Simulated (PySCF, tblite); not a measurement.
**C5H9GaN2: geometry, infrared bands and NMR shifts**

What infrared bands and NMR shifts should C5H9GaN2 (`CC#[N+][GaH2-][C@@H](C)C#N`) show?

Programs: tblite 0.8.0 and PySCF 2.14.0, with density-fitted response routines of our own. Each step states its level of theory. These are calculated values for one molecule in the gas phase, unless marked as measured. Atoms count from 0, in the outputs and in this text.

### Step 1. The molecule as given

17 atoms, charge 0, multiplicity 1; geometry from: force field or distance geometry start.

Bonds of the start (Å): C0–C1 1.48, C1–N2 1.15, N2–Ga3 1.89, Ga3–C4 1.99, C4–C5 1.50, C4–C6 1.46, C6–N7 1.16, C0–H8 1.10, C0–H9 1.11, C0–H10 1.11, Ga3–H11 1.59, Ga3–H12 1.61, C4–H13 1.12, C5–H14 1.12, C5–H15 1.12, C5–H16 1.12.

### Step 2. Relaxing the molecule with GFN2-xTB

The job: settings as JSON, then the geometry in Å.

```
{"job": {"kind": "relax", "xc": "GFN2-xTB", "basis": "xTB"}, "charge": 0, "multiplicity": 1}
C      3.684700     0.784100     0.085500
C      2.374900     0.104700     0.055900
N      1.364800    -0.437900     0.064500
Ga    -0.335300    -1.273200     0.039500
C     -1.609700     0.006900    -0.798100
C     -2.986800    -0.339200    -0.325000
C     -1.164000     1.353400    -0.432600
N     -0.826900     2.416700    -0.123600
H      4.360900     0.447900    -0.713400
H      4.166700     0.516700     1.053300
H      3.566500     1.887900     0.024000
H     -0.260000    -2.622200    -0.803100
H     -0.756100    -1.497700     1.581700
H     -1.488900    -0.118900    -1.903300
H     -3.428700     0.534200     0.223700
H     -3.029900    -1.207200     0.377300
H     -3.639500    -0.544200    -1.207900
```

The run is started by

```console
OMP_NUM_THREADS=1 python probes_run.py task.json out
```

This one command runs all jobs of the session in turn.

Output:

```text
step      E/eV     max force
  0    -605.10725    2.344
  1    -605.28054    3.295
  2    -605.30286    3.771
  3    -605.41019    0.519
  4    -605.43021    0.534
  5    -605.43377    1.983
  6    -605.45834    0.364
  7    -605.46794    0.364
  8    -605.48807    0.628
  9    -605.49842    0.395
 10    -605.50973    0.258
 11    -605.51690    0.264
 12    -605.52156    0.201
 13    -605.52490    0.163
 14    -605.52909    0.218
 15    -605.53325    0.296
 16    -605.53652    0.215
 17    -605.53887    0.111
 18    -605.54092    0.159
 19    -605.54303    0.206
 20    -605.54478    0.150
 21    -605.54604    0.108
 22    -605.54729    0.125
 23    -605.54903    0.231
 24    -605.55120    0.271
 25    -605.55322    0.197
 26    -605.55472    0.080
 27    -605.55596    0.139
 28    -605.55735    0.170
 29    -605.55911    0.146
 30    -605.56129    0.128
 31    -605.56390    0.160
 32    -605.56686    0.246
 33    -605.56998    0.250
 34    -605.57300    0.172
 35    -605.57561    0.111
 36    -605.57787    0.117
 37    -605.57982    0.114
 38    -605.58125    0.090
 39    -605.58238    0.088
 40    -605.58355    0.097
 41    -605.58475    0.114
 42    -605.58583    0.109
 43    -605.58670    0.115
 44    -605.58742    0.185
 45    -605.58820    0.095
 46    -605.58913    0.060
 47    -605.58971    0.070
 48    -605.59048    0.066
 49    -605.59133    0.083
 50    -605.59256    0.113
 51    -605.59414    0.114
 52    -605.59591    0.098
 53    -605.59745    0.091
 54    -605.59884    0.106
 55    -605.60069    0.131
 56    -605.60383    0.217
 57    -605.60896    0.267
 58    -605.61643    0.312
 59    -605.62644    0.435
 60    -605.64021    0.428
 61    -605.65824    0.452
 62    -605.66157    1.269
 63    -605.59762    2.032
 64    -605.70161    0.730
 65    -605.70838    0.534
 66    -605.71870    0.499
 67    -605.72862    0.233
 68    -605.73505    0.395
 69    -605.74095    0.371
 70    -605.74671    0.299
 71    -605.75093    0.218
 72    -605.75592    0.174
 73    -605.76145    0.239
 74    -605.76681    0.168
 75    -605.77076    0.138
 76    -605.77324    0.108
 77    -605.77487    0.106
 78    -605.77648    0.081
 79    -605.77750    0.096
 80    -605.77834    0.126
 81    -605.77928    0.113
 82    -605.78046    0.085
 83    -605.78158    0.072
 84    -605.78238    0.064
 85    -605.78291    0.056
 86    -605.78343    0.055
 87    -605.78407    0.067
 88    -605.78468    0.100
 89    -605.78535    0.109
 90    -605.78618    0.084
 91    -605.78713    0.097
 92    -605.78803    0.083
 93    -605.78875    0.100
 94    -605.78934    0.098
 95    -605.79008    0.104
 96    -605.79110    0.100
 97    -605.79272    0.078
 98    -605.79365    0.080
 99    -605.79470    0.074
100    -605.79539    0.064
101    -605.79595    0.057
102    -605.79634    0.047
103    -605.79667    0.040
104    -605.79691    0.031
105    -605.79719    0.036
106    -605.79748    0.044
107    -605.79783    0.052
108    -605.79808    0.042
109    -605.79827    0.032
110    -605.79845    0.037
111    -605.79864    0.033
112    -605.79876    0.032
113    -605.79882    0.025
114    -605.79887    0.026
115    -605.79894    0.022
116    -605.79902    0.020
117    -605.79910    0.019
118    -605.79916    0.019
119    -605.79923    0.029
120    -605.79930    0.020
121    -605.79938    0.019
122    -605.79945    0.017
123    -605.79952    0.019
124    -605.79960    0.020
125    -605.79971    0.028
126    -605.79985    0.025
127    -605.80001    0.024
128    -605.80019    0.030
129    -605.80035    0.034
130    -605.80049    0.036
131    -605.80061    0.032
132    -605.80073    0.031
133    -605.80087    0.032
134    -605.80103    0.040
135    -605.80119    0.034
136    -605.80137    0.030
137    -605.80160    0.029
138    -605.80197    0.050
139    -605.80245    0.075
140    -605.80296    0.072
141    -605.80338    0.051
142    -605.80372    0.032
143    -605.80400    0.031
144    -605.80423    0.042
145    -605.80424    0.095
146    -605.80454    0.033
147    -605.80469    0.030
148    -605.80515    0.077
149    -605.80532    0.045
150    -605.80558    0.041
151    -605.80572    0.037
152    -605.80585    0.044
153    -605.80596    0.029
154    -605.80610    0.059
155    -605.80620    0.026
156    -605.80630    0.026
157    -605.80642    0.028
158    -605.80649    0.036
159    -605.80660    0.037
160    -605.80672    0.017
161    -605.80682    0.020
162    -605.80689    0.020
163    -605.80701    0.028
164    -605.80711    0.036
165    -605.80729    0.061
166    -605.80753    0.049
167    -605.80821    0.132
168    -605.80848    0.046
169    -605.80893    0.055
170    -605.80929    0.077
171    -605.80971    0.036
172    -605.81027    0.058
173    -605.81063    0.112
174    -605.81054    0.124
175    -605.81088    0.029
176    -605.81092    0.082
177    -605.81099    0.031
178    -605.81105    0.029
179    -605.81110    0.039
180    -605.81116    0.028
181    -605.81121    0.035
182    -605.81125    0.034
183    -605.81130    0.033
184    -605.81134    0.033
185    -605.81142    0.031
186    -605.81154    0.041
187    -605.81170    0.047
188    -605.81193    0.065
189    -605.81221    0.059
190    -605.81253    0.048
191    -605.81286    0.030
192    -605.81310    0.061
193    -605.81325    0.043
194    -605.81336    0.033
195    -605.81344    0.018
196    -605.81351    0.030
197    -605.81357    0.041
198    -605.81365    0.032
199    -605.81371    0.017
200    -605.81376    0.026
201    -605.81381    0.031
202    -605.81386    0.025
203    -605.81392    0.016
204    -605.81399    0.023
205    -605.81408    0.042
206    -605.81420    0.053
207    -605.81436    0.045
208    -605.81459    0.041
209    -605.81471    0.049
210    -605.81511    0.065
211    -605.81536    0.062
212    -605.81574    0.032
213    -605.81589    0.028
214    -605.81607    0.023
215    -605.81629    0.035
216    -605.81640    0.034
217    -605.81659    0.027
218    -605.81671    0.029
219    -605.81685    0.032
220    -605.81701    0.044
221    -605.81717    0.036
222    -605.81735    0.030
223    -605.81750    0.028
224    -605.81765    0.035
225    -605.81783    0.036
226    -605.81807    0.035
227    -605.81843    0.048
228    -605.81893    0.078
229    -605.81949    0.104
230    -605.82014    0.116
231    -605.81999    0.173
232    -605.82143    0.056
233    -605.82202    0.068
234    -605.82288    0.077
235    -605.82342    0.063
236    -605.82378    0.036
237    -605.82390    0.042
238    -605.82402    0.023
239    -605.82417    0.041
240    -605.82429    0.034
241    -605.82443    0.033
242    -605.82455    0.031
243    -605.82474    0.032
244    -605.82494    0.037
245    -605.82514    0.035
246    -605.82527    0.049
247    -605.82538    0.045
248    -605.82555    0.028
249    -605.82568    0.031
250    -605.82582    0.038
251    -605.82594    0.038
252    -605.82605    0.025
253    -605.82609    0.020
254    -605.82612    0.012
255    -605.82615    0.008
```

The steps of the relaxation: (not every step is listed)

```tsv
step	energy from step 0 (eV)	largest force (eV/Å)
0	0.0000	2.3435
1	-0.1733	3.2947
2	-0.1956	3.7706
3	-0.3029	0.5195
4	-0.3230	0.5336
5	-0.3265	1.9827
6	-0.3511	0.3636
7	-0.3607	0.3644
8	-0.3808	0.6280
32	-0.4596	0.2459
56	-0.4966	0.2166
80	-0.6711	0.1263
104	-0.6897	0.0314
128	-0.6929	0.0301
152	-0.6986	0.0443
176	-0.7037	0.0824
200	-0.7065	0.0261
224	-0.7104	0.0351
248	-0.7183	0.0277
250	-0.7186	0.0379
251	-0.7187	0.0381
252	-0.7188	0.0251
253	-0.7188	0.0198
254	-0.7189	0.0118
255	-0.7189	0.0081
```

Close pairs (by a distance rule), those that changed most:

```tsv
bond	before (Å)	after (Å)	change (Å)
N2–Ga3	1.894	2.035	+0.141
Ga3–C4	1.991	2.086	+0.095
Ga3–H12	1.614	1.547	-0.067
C0–C1	1.476	1.418	-0.058
C4–C6	1.465	1.417	-0.048
C4–C5	1.497	1.537	+0.041
Ga3–H11	1.592	1.554	-0.038
C5–H14	1.122	1.091	-0.031
```

The final coordinates are the input of the step that follows.

### Step 3. Harmonic vibrations with GFN2-xTB

The job: settings as JSON, then the geometry in Å.

```
{"job": {"kind": "ir", "xc": "GFN2-xTB", "basis": "xTB"}, "charge": 0, "multiplicity": 1}
C      2.878491     1.009207     0.349920
C      1.974303    -0.083146     0.345127
N      1.255840    -0.982303     0.364158
Ga    -0.406897    -1.817973    -0.459994
C     -1.493992    -0.111560    -0.966350
C     -2.487961     0.194961     0.165483
C     -0.518277     0.906124    -1.103435
N      0.344270     1.668611    -1.145489
H      3.824767     0.712300    -0.101507
H      3.045271     1.353532     1.369971
H      2.419872     1.808012    -0.239644
H      0.338933    -2.611689    -1.568358
H     -0.963028    -2.592815     0.757867
H     -2.020198    -0.223235    -1.924387
H     -3.057506     1.104793    -0.031996
H     -1.955956     0.315978     1.112275
H     -3.184930    -0.638768     0.274792
```

Output:

```text
mode    cm-1     km/mol
  1      30.2      7.25
  2      64.7      3.27
  3     100.9      2.36
  4     110.0      3.97
  5     132.7      1.12
  6     138.5     15.10
  7     158.7      5.14
  8     174.6      5.45
  9     210.2      9.36
 10     222.2     20.60
 11     347.6      8.29
 12     358.3     28.84
 13     367.6      8.38
 14     406.4     84.59
 15     458.2     11.69
 16     504.3     31.71
 17     542.9     56.82
 18     573.0    314.82
 19     695.7    404.24
 20     901.6     17.80
 21     923.5     53.76
 22     966.0     28.73
 23     987.2     20.88
 24    1013.6     15.65
 25    1058.3     11.74
 26    1059.4      2.46
 27    1109.5     44.64
 28    1259.2     10.21
 29    1334.4     73.11
 30    1375.3     25.22
 31    1375.9     23.29
 32    1400.4      0.90
 33    1480.9      2.62
 34    1487.3      3.57
 35    1684.4    205.90
 36    1738.0    542.10
 37    2334.2     15.86
 38    2348.1    678.94
 39    2866.8     26.58
 40    2969.8     27.75
 41    2970.8     16.63
 42    2975.7     32.98
 43    2985.6     36.55
 44    3015.2      0.86
 45    3017.9      0.52
```

Which atoms move in the most intense modes:

```tsv
cm⁻¹	km/mol	atoms
406	84.6	C6 24 %, H11 22 %, H12 22 %
543	56.8	C6 49 %, C5 11 %
573	314.8	H11 43 %, H12 23 %, C6 14 %
696	404.2	H12 54 %, H11 44 %
1334	73.1	H10 34 %, C0 23 %, H8 22 %, H9 20 %
1684	205.9	H11 80 %, H12 19 %
1738	542.1	H12 79 %, H11 19 %
2348	678.9	C1 37 %, C6 24 %, N2 23 %, N7 15 %
```

### Step 4. Shielding tensors: PBE0/pcSseg-1

Same as in step 3 but for these lines:

```diff
@@ -1,2 +1,2 @@
-{"job": {"kind": "ir", "xc": "GFN2-xTB", "basis": "xTB"}, "charge": 0, "multiplicity": 1}
+{"job": {"kind": "nmr", "xc": "PBE0", "basis": "pcSseg-1"}, "charge": 0, "multiplicity": 1}
 C      2.878491     1.009207     0.349920
```

Method: GIAO PBE0/pcSseg-1 NMR shielding, non-relativistic, gas phase.

Output:

```text
coarse grid: 65808 points
cycle   1  E = -2229.3034195879  dE =  3.038e-01  |g| = 1.040e+00  |ddm| = 3.828e+00
cycle   2  E = -2229.1427226683  dE =  1.607e-01  |g| = 1.397e+00  |ddm| = 1.318e+00
cycle   3  E = -2229.3972554667  dE = -2.545e-01  |g| = 3.399e-01  |ddm| = 9.174e-01
cycle   4  E = -2229.4203213455  dE = -2.307e-02  |g| = 8.706e-02  |ddm| = 2.400e-01
cycle   5  E = -2229.4215535806  dE = -1.232e-03  |g| = 1.128e-02  |ddm| = 5.988e-02
cycle   6  E = -2229.4215771663  dE = -2.359e-05  |g| = 3.963e-03  |ddm| = 1.078e-02
cycle   7  E = -2229.4215790164  dE = -1.850e-06  |g| = 2.828e-03  |ddm| = 3.771e-03
final grid: 139664 points
cycle   8  E = -2229.4216334845  dE =  8.464e-06  |g| = 6.922e-03  |ddm| = 6.354e-03
cycle   9  E = -2229.4215804199  dE =  5.306e-05  |g| = 1.720e-02  |ddm| = 1.470e-02
cycle  10  E = -2229.4216437202  dE = -6.330e-05  |g| = 1.466e-04  |ddm| = 1.050e-02
cycle  11  E = -2229.4216437244  dE = -4.267e-09  |g| = 5.495e-05  |ddm| = 1.413e-04
cycle  12  E = -2229.4216437250  dE = -6.216e-10  |g| = 1.209e-05  |ddm| = 3.896e-05
converged SCF energy = -2229.4216437250

GIAO shielding tensors (ppm)
atom      isotropic    diamagn.    paramagn.     s11        s22        s33       span
  0 C      181.948     251.674     -69.725    165.150    178.095    202.599     37.449
  1 C       49.140     272.255    -223.115    -71.975    -57.096    276.490    348.464
  2 N       26.243     339.982    -313.738   -121.770   -102.377    302.877    424.647
  3 Ga    1470.968    2637.941   -1166.973   1390.758   1494.305   1527.840    137.082
  4 C      180.711     257.901     -77.190    168.242    179.292    194.598     26.356
  5 C      167.063     246.836     -79.773    155.478    162.167    183.544     28.066
  6 C       49.280     265.949    -216.668    -72.700    -64.244    284.785    357.485
  7 N      -10.457     345.274    -355.731   -167.382   -136.147    272.160    439.542
  8 H       29.473      25.971       3.502     24.638     26.920     36.860     12.223
  9 H       29.483      27.927       1.556     24.857     26.881     36.710     11.854
 10 H       27.188      31.101      -3.912     19.808     28.159     33.597     13.789
 11 H       27.126      29.090      -1.963     20.604     22.736     38.039     17.435
 12 H       27.575      29.541      -1.966     21.737     22.638     38.350     16.614
 13 H       30.028      31.304      -1.276     25.381     27.650     37.052     11.671
 14 H       29.910      29.163       0.747     24.678     27.490     37.563     12.885
 15 H       30.231      31.779      -1.548     25.709     29.672     35.311      9.602
 16 H       30.259      29.578       0.681     25.191     28.138     37.446     12.255
```

Wall time 55 s (1 thread of Arm Neoverse V2, shared host); peak memory 1 GiB.

Shifts follow as δ = σ(reference) − σ, with reference shieldings (ppm) from runs at the same level and on the same kind of geometry: ¹H TMS 31.72, ¹³C TMS 186.9, ¹⁵N NH3 267.7. The references are single molecules in the gas phase, so shifts against H2O, NH3, PH3, H3PO4 or CFCl3 are not on the usual liquid scales and can be off by tens of ppm. Atoms listed in one row are averaged.

```tsv
atoms	environment	σ (ppm)	δ (ppm)
C1	nitrilium-type carbon	49.1	137.8
C6	nitrile carbon	49.3	137.6
C5	methyl carbon	167.1	19.9
C4	sp3 CH bonded to Ga, α to a nitrile	180.7	6.2
C0	methyl carbon α to a nitrile	181.9	5.0
H11	hydrogen on a Ga bonded to C, N	27.13	4.59
H12	hydrogen on a Ga bonded to C, N	27.57	4.14
H8, H9, H10	hydrogen on a methyl carbon α to a nitrile	28.71	3.00
H13	hydrogen on an sp3 CH bonded to Ga, α to a nitrile	30.03	1.69
H14, H15, H16	hydrogen on a methyl carbon	30.13	1.58
N7	nitrile nitrogen	-10.5	278.2
N2	donor nitrogen of a Lewis adduct	26.2	241.5
Ga3	Ga bonded to C, N, 2 H	1471	–
```

The run also stored atomic charges by several schemes (e):

```tsv
atoms	Mulliken	IAO	Hirshfeld	ESP fit
C0	-0.19	-0.47	-0.07	-0.47
C1	0.24	0.29	0.19	0.46
N2	-0.50	-0.19	-0.12	-0.33
Ga3	0.65	0.44	0.31	0.45
C4	-0.64	-0.41	-0.12	-0.03
C5	-0.20	-0.39	-0.11	-0.15
C6	0.19	0.17	0.07	0.27
N7	-0.38	-0.36	-0.25	-0.53
```

Mayer bond orders: C0–C1 1.08, C1–N2 2.69, N2–Ga3 0.30, Ga3–C4 0.61, C4–C5 1.00, C4–C6 1.04, C6–N7 2.92.

### Step 5. Outcome

| quantity | value |
| --- | --- |
| strongest single infrared mode (GFN2-xTB) | 2348 cm⁻¹, 679 km/mol |
| zero-point energy (GFN2-xTB) | 74.7 kcal/mol |
| ¹³C shifts against TMS (PBE0/pcSseg-1) | 137.8, 137.6, 19.9, 6.2, 5.0 ppm |
| ¹H shifts against TMS (PBE0/pcSseg-1, means over atoms taken as alike) | 4.59, 4.14, 3.00, 1.69, 1.58 ppm |
| ¹⁵N shifts against NH3 (PBE0/pcSseg-1) | 278.2, 241.5 ppm |
| shieldings of Ga (PBE0/pcSseg-1) | Ga3 1471.0 ppm |

In words: Relaxing lowered the energy by 0.719 eV in 255 steps; the close pair that moved most is N2–Ga3, from 1.894 to 2.035 Å. All 45 modes are real, so the xTB geometry is a minimum. The strongest single mode, at 2348 cm⁻¹, moves mainly C1, C6 and N2. GFN2-xTB is a fitted tight-binding method: band positions and strengths are rough. Its intensities can rank the bands wrongly. Spin-orbit coupling is left out, which matters for shieldings and couplings at and beside the heavy atoms.
